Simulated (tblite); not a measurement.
**C2H6F2Ge (SMILES C[CH](F)[GeH2][F]), step by step**

Aim: a geometry optimisation (GFN2-xTB), then vibrational wavenumbers, then molecular dynamics (GFN2-xTB), then the polarisability (GFN2-xTB) of C2H6F2Ge. 

Program for the calculation: tblite 0.8.0.

8 further runs of the same task are left out: 8 set aside as unsound or not needed.

### 1 The system as given

The species is C2H6F2Ge (11 atoms), meant as a singlet with charge 0. As SMILES, `C[CH](F)[GeH2][F]`. The shape is built from the SMILES string. This is one conformer, not always the lowest. The run starts from this shape.

Bond lengths: C1–C2 1.512 Å, C2–F3 1.380 Å, C2–Ge4 1.953 Å, Ge4–F5 1.765 Å, C1–H6 1.115 Å, C1–H7 1.116 Å, C1–H8 1.120 Å, C2–H9 1.114 Å, Ge4–H10 1.543 Å, Ge4–H11 1.537 Å. Some angles: C1–C2–F3 109.1°, C1–C2–Ge4 104.5°, F3–C2–Ge4 107.4°, C2–Ge4–F5 109.1°, C1–C2–H9 112.8°, F3–C2–H9 111.7°, Ge4–C2–H9 110.9°, C2–C1–H6 111.5°, C2–C1–H7 111.9°, C2–C1–H8 105.9°.

### 2 A geometry optimisation at GFN2-xTB (run 1)

job.py reads:

```python
import json
import numpy as np
from ase import Atoms
from rdkit import Chem
from rdkit.Chem import AllChem
from tblite.ase import TBLite
from ase.units import Hartree
from ase.units import Debye
from ase.optimize import BFGSLineSearch

m = Chem.AddHs(Chem.MolFromSmiles('C[CH](F)[GeH2][F]'))
AllChem.EmbedMolecule(m, randomSeed=6130)
system = Atoms([a.GetSymbol() for a in m.GetAtoms()], positions=m.GetConformer().GetPositions())
start = system.get_positions()

system.calc = TBLite(method="GFN2-xTB", charge=0, accuracy=0.1, verbosity=0)
opt = BFGSLineSearch(system, trajectory="opt.traj", logfile="-")
done = opt.run(fmax=0.005, steps=500)
print("converged:", done, "after", opt.nsteps, "steps")
print(f"Energy: {system.get_potential_energy() / Hartree:.6f} Eh")
print(f"Dipole: {np.linalg.norm(system.get_dipole_moment()) / Debye:.4f} D")
print("Charges:", np.round(system.get_charges(), 4))
print("Final positions (angstrom):")
for a in system:
    print(f"{a.symbol:<2} {a.x:12.6f} {a.y:12.6f} {a.z:12.6f}")
print(f"largest displacement {np.linalg.norm(system.positions - start, axis=1).max():.4f} angstrom")
json.dump(dict(energy=system.get_potential_energy(), forces=system.get_forces().tolist(), dipole=system.get_dipole_moment().tolist(), charges=system.get_charges().tolist(),
               symbols=system.get_chemical_symbols(), start=start.tolist(), final=system.positions.tolist(), success=bool(done)), open("results.json", "w"))
```

Launch:

```console
$ python job.py
```

Output:

```text
Step[ FC]     Time          Energy          fmax
BFGSLineSearch:    0[  0] hh:mm:ss     -510.236524       1.4893
BFGSLineSearch:    1[  2] hh:mm:ss     -510.373697       0.9281
BFGSLineSearch:    2[  4] hh:mm:ss     -510.446452       1.0094
BFGSLineSearch:    3[  6] hh:mm:ss     -510.532469       0.6726
BFGSLineSearch:    4[  8] hh:mm:ss     -510.569649       0.7143
BFGSLineSearch:    5[ 10] hh:mm:ss     -510.597054       0.3192
BFGSLineSearch:    6[ 12] hh:mm:ss     -510.609564       0.4160
BFGSLineSearch:    7[ 14] hh:mm:ss     -510.621066       0.3139
BFGSLineSearch:    8[ 15] hh:mm:ss     -510.629081       0.2939
BFGSLineSearch:    9[ 17] hh:mm:ss     -510.634168       0.3300
BFGSLineSearch:   10[ 19] hh:mm:ss     -510.640596       0.1523
BFGSLineSearch:   11[ 21] hh:mm:ss     -510.643823       0.2107
BFGSLineSearch:   12[ 23] hh:mm:ss     -510.648270       0.2488
BFGSLineSearch:   13[ 25] hh:mm:ss     -510.653964       0.1493
BFGSLineSearch:   14[ 26] hh:mm:ss     -510.659123       0.1043
BFGSLineSearch:   15[ 27] hh:mm:ss     -510.663323       0.1502
[... 16 lines of this table left out ...]
BFGSLineSearch:   32[ 50] hh:mm:ss     -510.680971       0.0213
BFGSLineSearch:   33[ 52] hh:mm:ss     -510.681066       0.0315
BFGSLineSearch:   34[ 54] hh:mm:ss     -510.681276       0.0381
BFGSLineSearch:   35[ 56] hh:mm:ss     -510.681476       0.0407
BFGSLineSearch:   36[ 58] hh:mm:ss     -510.681907       0.0520
BFGSLineSearch:   37[ 59] hh:mm:ss     -510.682032       0.0154
BFGSLineSearch:   38[ 60] hh:mm:ss     -510.682056       0.0154
BFGSLineSearch:   39[ 61] hh:mm:ss     -510.682064       0.0046
converged: True after 39 steps
Energy: -18.767220 Eh
Dipole: 3.0430 D
Charges: [-0.1121  0.0988 -0.2418  0.2457 -0.2727  0.059   0.0549  0.0758  0.044
  0.0151  0.0333]
Final positions (angstrom):
C      1.334266    -0.560602    -0.085108
C      0.430602     0.641744     0.087347
F      0.537552     1.478224    -1.017387
Ge    -1.526956     0.180643     0.193341
F     -1.695782    -1.294835    -0.732152
H      2.369881    -0.247243    -0.204839
H      1.250851    -1.200385     0.791190
H      1.032106    -1.127361    -0.963954
H      0.744312     1.250290     0.941650
H     -2.055902    -0.253041     1.538953
H     -2.420929     1.132566    -0.549041
largest displacement 0.5594 angstrom
```

Run time: 1.1 s. Hardware: 1 thread of Arm Neoverse V1, shared host; peak memory 0.14 GiB.

Step by step:

```tsv
step	energy from the first frame kept (eV)	largest force (eV/Å)
0	0.0000	1.4893
2	-0.2099	1.0093
4	-0.3331	0.7143
6	-0.3730	0.4160
8	-0.3926	0.2939
10	-0.4041	0.1523
12	-0.4117	0.2488
14	-0.4226	0.1043
16	-0.4297	0.0921
18	-0.4333	0.0547
20	-0.4366	0.1102
22	-0.4408	0.0589
24	-0.4434	0.0587
26	-0.4439	0.0278
28	-0.4441	0.0156
30	-0.4443	0.0167
32	-0.4444	0.0213
34	-0.4448	0.0381
36	-0.4454	0.0520
38	-0.4455	0.0154
39	-0.4455	0.0046
```

After the run. Bond lengths: C1–C2 1.514 Å, C2–F3 1.390 Å, C2–Ge4 2.014 Å, Ge4–F5 1.750 Å, C1–H6 1.089 Å, C1–H7 1.088 Å, C1–H8 1.089 Å, C2–H9 1.095 Å, Ge4–H10 1.509 Å, Ge4–H11 1.502 Å. Some angles: C1–C2–F3 110.0°, C1–C2–Ge4 113.9°, F3–C2–Ge4 104.7°, C2–Ge4–F5 105.0°, C1–C2–H9 111.1°, F3–C2–H9 105.3°, Ge4–C2–H9 111.4°, C2–C1–H6 110.6°, C2–C1–H7 109.2°, C2–C1–H8 109.9°.

### 3 Vibrational wavenumbers at GFN2-xTB (run 2)

input.xyz reads:

```xyz
11

C      1.334266    -0.560602    -0.085108
C      0.430602     0.641744     0.087347
F      0.537552     1.478224    -1.017387
Ge    -1.526956     0.180643     0.193341
F     -1.695782    -1.294835    -0.732152
H      2.369881    -0.247243    -0.204839
H      1.250851    -1.200385     0.791190
H      1.032106    -1.127361    -0.963954
H      0.744312     1.250290     0.941650
H     -2.055902    -0.253041     1.538953
H     -2.420929     1.132566    -0.549041
```

run.py reads:

```python
import json
import numpy as np
from ase.io import read
from tblite.ase import TBLite
from ase.units import kcal, mol as mol_
from ase.units import Debye
from ase.vibrations import Vibrations
from ase.thermochemistry import IdealGasThermo

molecule = read("input.xyz")
start = molecule.get_positions()

molecule.calc = TBLite(method="GFN2-xTB", charge=0, accuracy=0.1, verbosity=0)
print(f"Energy: {molecule.get_potential_energy() / (kcal / mol_):.6f} kcal/mol")
print(f"Dipole: {np.linalg.norm(molecule.get_dipole_moment()) / Debye:.4f} D")
for a, q in zip(molecule, molecule.get_charges()):
    print(f"{a.symbol}{a.index + 1} {q:+.4f}")
vib = Vibrations(molecule, delta=0.01, nfree=2)
vib.run()
vib.summary()
nvib = 3 * len(molecule) - 6
keep = np.sort(np.argsort(np.abs(vib.get_energies()))[-nvib:])  # drop translations and rotations, keep imaginary modes
hnu = vib.get_energies()[keep]
thermo = IdealGasThermo(vib_energies=hnu, potentialenergy=molecule.get_potential_energy(), atoms=molecule, geometry="nonlinear",
                        symmetrynumber=1, spin=0.0, ignore_imag_modes=True)
G = thermo.get_gibbs_energy(temperature=273.15, pressure=101325.0)
H, S = thermo.get_enthalpy(273.15, verbose=False), thermo.get_entropy(273.15, 101325.0, verbose=False)
json.dump(dict(energy=molecule.get_potential_energy(), forces=molecule.get_forces().tolist(), dipole=molecule.get_dipole_moment().tolist(), charges=molecule.get_charges().tolist(),
               symbols=molecule.get_chemical_symbols(), start=start.tolist(), final=molecule.positions.tolist(), hnu=[[e.real, e.imag] for e in hnu], G=G, H=H, S=S, zpe=thermo.get_ZPE_correction()), open("results.json", "w"))
```

Launch:

```console
$ python run.py
```

Output:

```text
Energy: -11776.608257 kcal/mol
Dipole: 3.0430 D
C1 -0.1121
C2 +0.0988
F3 -0.2418
Ge4 +0.2457
F5 -0.2727
H6 +0.0590
H7 +0.0549
H8 +0.0758
H9 +0.0440
H10 +0.0151
H11 +0.0333
---------------------
  #    meV     cm^-1
---------------------
  0    0.9i      6.9i
  1    0.2i      1.8i
  2    0.0i      0.1i
  3    0.0       0.1
  4    0.0       0.1
  5    0.3       2.1
  6    4.4      35.6
  7   15.9     128.2
  8   21.6     174.4
  9   26.3     212.1
 10   33.3     268.9
 11   50.2     404.5
 12   54.9     443.1
 13   59.5     480.2
 14   66.9     539.2
 15   71.8     578.8
 16   82.4     664.3
 17   92.8     748.8
 18  110.3     889.9
 19  122.6     988.7
 20  132.4    1068.0
 21  136.6    1101.6
 22  150.4    1212.8
 23  158.8    1281.0
 24  173.0    1395.3
 25  181.2    1461.1
 26  183.5    1479.8
 27  235.6    1900.5
 28  246.9    1991.6
 29  360.9    2911.2
 30  374.9    3024.1
 31  375.3    3026.9
 32  375.7    3030.1
---------------------
Zero-point energy: 1.949 eV
Enthalpy components at T = 273.15 K:
===============================
Enthalpy components at T = 273.15 K:
===============================
E_pot               -510.682 eV
E_ZPE                  1.949 eV
Cv_trans (0->T)        0.035 eV
Cv_rot (0->T)          0.035 eV
Cv_vib (0->T)          0.109 eV
-------------------------------
U                   -508.553 eV
===============================
(C_v -> C_p)           0.024 eV
-------------------------------
H                   -508.530 eV
===============================

Entropy components at T = 273.15 K and P = 101325.0 Pa:
=================================================
{"":15s}{"S":13s}     {"T*S:13s}
S_trans (1 bar)    0.0017487 eV/K        0.478 eV
S_rot              0.0011699 eV/K        0.320 eV
S_elec             0.0000000 eV/K        0.000 eV
S_vib              0.0007571 eV/K        0.207 eV
S (1 bar -> P)    -0.0000011 eV/K       -0.000 eV
-------------------------------------------------
S                  0.0036746 eV/K        1.004 eV
=================================================

Free energy components at T = 273.15 K and P = 101325.0 Pa:
=======================
    H       -508.530 eV
 -T*S         -1.004 eV
-----------------------
    G       -509.534 eV
=======================
```

It took 1.4 s on 1 thread of Arm Neoverse V1, shared host.

### 4 Molecular dynamics at GFN2-xTB (coupling 0.02 1/fs, Andersen dynamics, md temperature 200 K, start temperature 200 K) (run 3)

input.xyz is that of step 3.

script.py reads:

```python
"""GFN2-xTB molecular dynamics with ASE"""
import json
import numpy as np
from ase.io import read
from tblite.ase import TBLite
from ase.units import kcal, mol as mol_
from ase.units import Debye
from ase import units
from ase.md.velocitydistribution import MaxwellBoltzmannDistribution, Stationary, ZeroRotation
from ase.md.andersen import Andersen

atoms = read("input.xyz")
start = atoms.get_positions()

atoms.calc = TBLite(method="GFN2-xTB", verbosity=0)
MaxwellBoltzmannDistribution(atoms, temperature_K=200, rng=np.random.default_rng(521))
Stationary(atoms)
ZeroRotation(atoms)
dyn = Andersen(atoms, timestep=1.0 * units.fs, temperature_K=200, andersen_prob=0.02, rng=np.random.RandomState(521), trajectory="md.traj", logfile="-", loginterval=20)
dyn.run(200)
print(f"Energy: {atoms.get_potential_energy() / (kcal / mol_):.6f} kcal/mol")
print(f"Dipole: {np.linalg.norm(atoms.get_dipole_moment()) / Debye:.4f} D")
print("Charges:", np.round(atoms.get_charges(), 4))
print("Final positions (angstrom):")
for a in atoms:
    print(f"{a.symbol:<2} {a.x:12.6f} {a.y:12.6f} {a.z:12.6f}")
json.dump(dict(energy=atoms.get_potential_energy(), forces=atoms.get_forces().tolist(), dipole=atoms.get_dipole_moment().tolist(), charges=atoms.get_charges().tolist(),
               symbols=atoms.get_chemical_symbols(), start=start.tolist(), final=atoms.positions.tolist()), open("results.json", "w"))
```

Launch:

```console
$ python script.py
```

Output:

```text
Time[ps]      Etot[eV]     Epot[eV]     Ekin[eV]    T[K]
0.0000        -510.4749    -510.6821       0.2072   145.7
0.0200        -510.4188    -510.5458       0.1270    89.3
0.0400        -510.3916    -510.5249       0.1333    93.8
0.0600        -510.3879    -510.5593       0.1714   120.5
0.0800        -510.2854    -510.4722       0.1868   131.4
0.1000        -510.2237    -510.5123       0.2886   203.0
0.1200        -510.1973    -510.3721       0.1748   122.9
0.1400        -510.2151    -510.4832       0.2680   188.5
0.1600        -510.1747    -510.4156       0.2409   169.4
0.1800        -510.1968    -510.4039       0.2070   145.6
0.2000        -510.1302    -510.4060       0.2758   194.0
Energy: -11770.242936 kcal/mol
Dipole: 2.1864 D
Charges: [-0.1119  0.093  -0.2515  0.251  -0.2616  0.0611  0.0529  0.0764  0.0482
  0.0087  0.0337]
Final positions (angstrom):
C      1.373699    -0.462715    -0.289014
C      0.441375     0.640369     0.180792
F      0.506601     1.662308    -0.780209
Ge    -1.535845     0.154002     0.118898
F     -1.677868    -1.472045    -0.560631
H      2.278874    -0.062202    -0.695283
H      1.756919    -1.132245     0.518146
H      0.947771    -0.958667    -1.155644
H      0.672735     1.143452     1.138887
H     -2.073107     0.183751     1.513618
H     -2.374918     1.020711    -0.788651
```

Run time: 1.4 s. Hardware: 1 thread of Arm Neoverse V1, shared host.

Step by step:

```tsv
step	potential energy change (eV)	largest force (eV/Å)	temperature (K)
0	0.0000	0.0046	146
20	0.1363	1.2364	89
40	0.1572	1.4874	94
60	0.1228	0.9108	120
80	0.2098	2.3745	131
100	0.1698	1.2674	203
120	0.3099	1.8989	123
140	0.1989	1.1929	188
160	0.2664	2.0901	169
180	0.2782	3.0721	146
200	0.2760	1.1812	194
```

### 5 The response to a field at GFN2-xTB (run 4)

geom.xyz reads:

```xyz
11
start geometry
C      1.334266    -0.560602    -0.085108
C      0.430602     0.641744     0.087347
F      0.537552     1.478224    -1.017387
Ge    -1.526956     0.180643     0.193341
F     -1.695782    -1.294835    -0.732152
H      2.369881    -0.247243    -0.204839
H      1.250851    -1.200385     0.791190
H      1.032106    -1.127361    -0.963954
H      0.744312     1.250290     0.941650
H     -2.055902    -0.253041     1.538953
H     -2.420929     1.132566    -0.549041
```

calc.py reads:

```python
import json
import numpy as np
from tblite.interface import Calculator
from tblite.library import ffi
from tblite.interface import symbols_to_numbers

symbols = list(map(str, np.loadtxt("geom.xyz", skiprows=2, usecols=0, dtype=str, ndmin=1)))
numbers = np.array(symbols_to_numbers(symbols))
positions = np.loadtxt("geom.xyz", skiprows=2, usecols=(1, 2, 3), ndmin=2) / 0.529177210903

def dipole(field):
    tb = Calculator("GFN2-xTB", numbers, positions, charge=0, uhf=0)
    tb.set("verbosity", 0)
    tb.set("accuracy", 0.01)
    tb.add("electric-field", ffi.new("double[3]", list(field)))
    return tb.singlepoint()

F = 0.0005  # field step, atomic units
sp = dipole([0.0, 0.0, 0.0])
alpha = np.array([(dipole(F * v).get('dipole') - dipole(-F * v).get('dipole')) / (2 * F) for v in np.eye(3)])
print(f"E = {sp.get('energy'):.8f} Eh")
print("polarizability tensor (bohr^3)")
for row in alpha:
    print("".join(f"{v:12.4f}" for v in row))
w = np.linalg.eigvalsh((alpha + alpha.T) / 2)
print("principal values", np.round(w, 3), " isotropic %.3f" % w.mean())
out = {k: np.asarray(sp.get(k)).tolist() for k in ("energy", "gradient", "charges", "dipole", "orbital-energies", "orbital-occupations")}
out.update(symbols=symbols, positions=(positions * 0.529177210903).tolist(), alpha=alpha.tolist())
json.dump(out, open("results.json", "w"))
```

Launch:

```console
$ python calc.py
```

Output:

```text
E = -18.76721985 Eh
polarizability tensor (bohr^3)
     47.3686     -0.0365     -1.2376
     -0.0363     36.9380     -1.1913
     -1.2376     -1.1913     37.1777
principal values [35.795 38.171 47.518]  isotropic 40.495
```

It took 0.19 s on 1 thread of Arm Neoverse V1, shared host.

### 6 Summary of results

| quantity | value |
| --- | --- |
| run 1, GFN2-xTB: total energy at the end | -18.76722 Eh |
| run 1, GFN2-xTB: dipole moment | 3.04 D |
| run 2, GFN2-xTB: largest force on an atom | 0.005 eV/Å |
| run 2, GFN2-xTB: lowest harmonic wavenumber | 36 cm⁻¹ |
| run 2, GFN2-xTB: highest harmonic wavenumber | 3030 cm⁻¹ |
| run 2, GFN2-xTB: zero-point energy | 188.1 kJ/mol |
| run 2, GFN2-xTB: ideal-gas entropy at 273.15 K and 101325 Pa (symmetry number 1 as used) | 84.7 cal/(mol K) |
| run 3, GFN2-xTB: potential energy of the last frame | -18.75708 Eh |
| run 4, GFN2-xTB: HOMO energy | -11.53 eV |
| run 4, GFN2-xTB: LUMO energy | -4.77 eV |
| run 4, GFN2-xTB: HOMO–LUMO gap | 6.76 eV |
| run 4, GFN2-xTB: mean static polarisability | 40.5 bohr³ |

The optimisation (run 1, GFN2-xTB) took 39 steps and changed the energy by -0.446 eV. All 27 modes (run 2, GFN2-xTB) are real, so the shape is a minimum at this level. Mulliken charges (run 2, GFN2-xTB) run from -0.27 on F5 to +0.25 on Ge4. Mulliken charges (run 3, GFN2-xTB) run from -0.26 on F5 to +0.25 on Ge4. Mulliken charges (run 4, GFN2-xTB) run from -0.27 on F5 to +0.25 on Ge4. The run spans only 200 fs, so it is not equilibrated: the temperature averages 171 K over its second half, against 146 K at the start.
